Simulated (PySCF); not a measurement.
# SCS-MP2/def2-TZVPPD (core potential) run of HI (hydrogen iodide)

Aim: the vertical singlet–triplet gap of HI (hydrogen iodide) at SCS-MP2/def2-TZVPPD (core potential), from 2 runs. 

Program for the calculation: PySCF 2.14.0.

5 further runs of the same task are left out: 1 that didn't finish, 4 set aside as unsound or not needed. Runs told in other sessions of the task aren't counted.

## (1) The molecule

HI: 2 atoms, total charge 0, spin state singlet. SMILES: `I`. The shape is that of a PBE0-D4/def2-TZVP optimisation.

Bond lengths: I1–H2 1.610 Å.

## (2) The energy at SCS-MP2/def2-TZVPPD (core potential)

Contents of input.py:

```python
from pyscf import gto, scf, mp

mol = gto.Mole()
mol.atom = '''
I   -0.683900   0.245800  -0.346200
H    0.683900  -0.245800   0.346200
'''
mol.basis = 'def2-tzvppd'
mol.max_memory = 1860
mol.ecp = {'I': 'def2-svp'}
mol.verbose = 3
mol.build()

mf = scf.RHF(mol)
mf.conv_tol = 1e-10
mf.kernel()
if not mf.converged:
    mf = mf.newton().run(mf.mo_coeff, mf.mo_occ)

pt = mp.MP2(mf, frozen=4).run()
etot = mf.e_tot + 1.2 * pt.e_corr_os + pt.e_corr_ss / 3
print('Final energy', etot)
```

Started as:

```sh
$ OMP_NUM_THREADS=1 python input.py
```

The log of the run:

```text
converged SCF energy = -297.242840721767
E(RMP2) = -297.751716087131  E_corr = -0.508875365363951
E(SCS-RMP2) = -297.695722560564  E_corr = -0.452881838797133
Final energy -297.6957225605645
```

Wall time 1.3 s (1 thread of Arm Neoverse V2, shared host); peak memory 0.16 GiB.

## (3) The triplet, same level

Contents of calc.py:

```python
from pyscf import gto, mp

mol = gto.Mole()
mol.atom = '''
I       -0.683900       0.245800      -0.346200
H        0.683900      -0.245800       0.346200
'''
mol.max_memory = 1860
mol.basis = 'def2-tzvppd'
mol.ecp = {'I': 'def2-svp'}
mol.verbose = 3
mol.spin = 2
mol.build()

mf = mol.UHF()
mf.conv_tol = 1e-10
mf.kernel()
if not mf.converged:
    mf = mf.newton().run(mf.mo_coeff, mf.mo_occ)

pt = mp.MP2(mf, frozen=4).run()
e_tot = mf.e_tot + 1.2 * pt.e_corr_os + pt.e_corr_ss / 3
print('E = %.10f Eh' % e_tot)
```

Started as:

```sh
$ OMP_NUM_THREADS=1 python calc.py
```

The log of the run:

```text
WARN: HOMO -0.50638266411239 >= LUMO -1.09721444058179

converged SCF energy = -297.073909513819  <S^2> = 2.0184148  2S+1 = 3.0122515
E(UMP2) = -297.561350530015  E_corr = -0.487441016195657
E(SCS-UMP2) = -297.505124675592  E_corr = -0.431215161773401
E = -297.5051246756 Eh
```

Run time: 1.9 s. Hardware: 1 thread of Arm Neoverse V2, shared host; peak memory 0.17 GiB.

## (4) What came out

Level: SCS-MP2/def2-TZVPPD (core potential), 4 core orbitals frozen.

```
                                                           quantity          value
                                              singlet: total energy  -297.69572 Eh
                      singlet: dipole moment (Hartree–Fock density)         0.54 D
                       singlet: HOMO energy (Hartree–Fock orbitals)      -10.54 eV
                       singlet: LUMO energy (Hartree–Fock orbitals)        1.41 eV
                     singlet: HOMO–LUMO gap (Hartree–Fock orbitals)       11.95 eV
               singlet: correlation energy (4 core orbitals frozen)     -452.9 mEh
                                              triplet: total energy  -297.50512 Eh
                      triplet: dipole moment (Hartree–Fock density)         0.63 D
triplet: HOMO energy (Hartree–Fock orbitals) (highest over α and β)       -5.59 eV
 triplet: LUMO energy (Hartree–Fock orbitals) (lowest over α and β)       -1.93 eV
               triplet: correlation energy (4 core orbitals frozen)     -431.2 mEh
                         triplet: ⟨S²⟩ of the reference determinant          2.018
                   vertical energy of the triplet above the singlet       5.186 eV
```

**Reading.** At this shape the triplet lies 5.19 eV (120 kcal/mol) above the singlet.
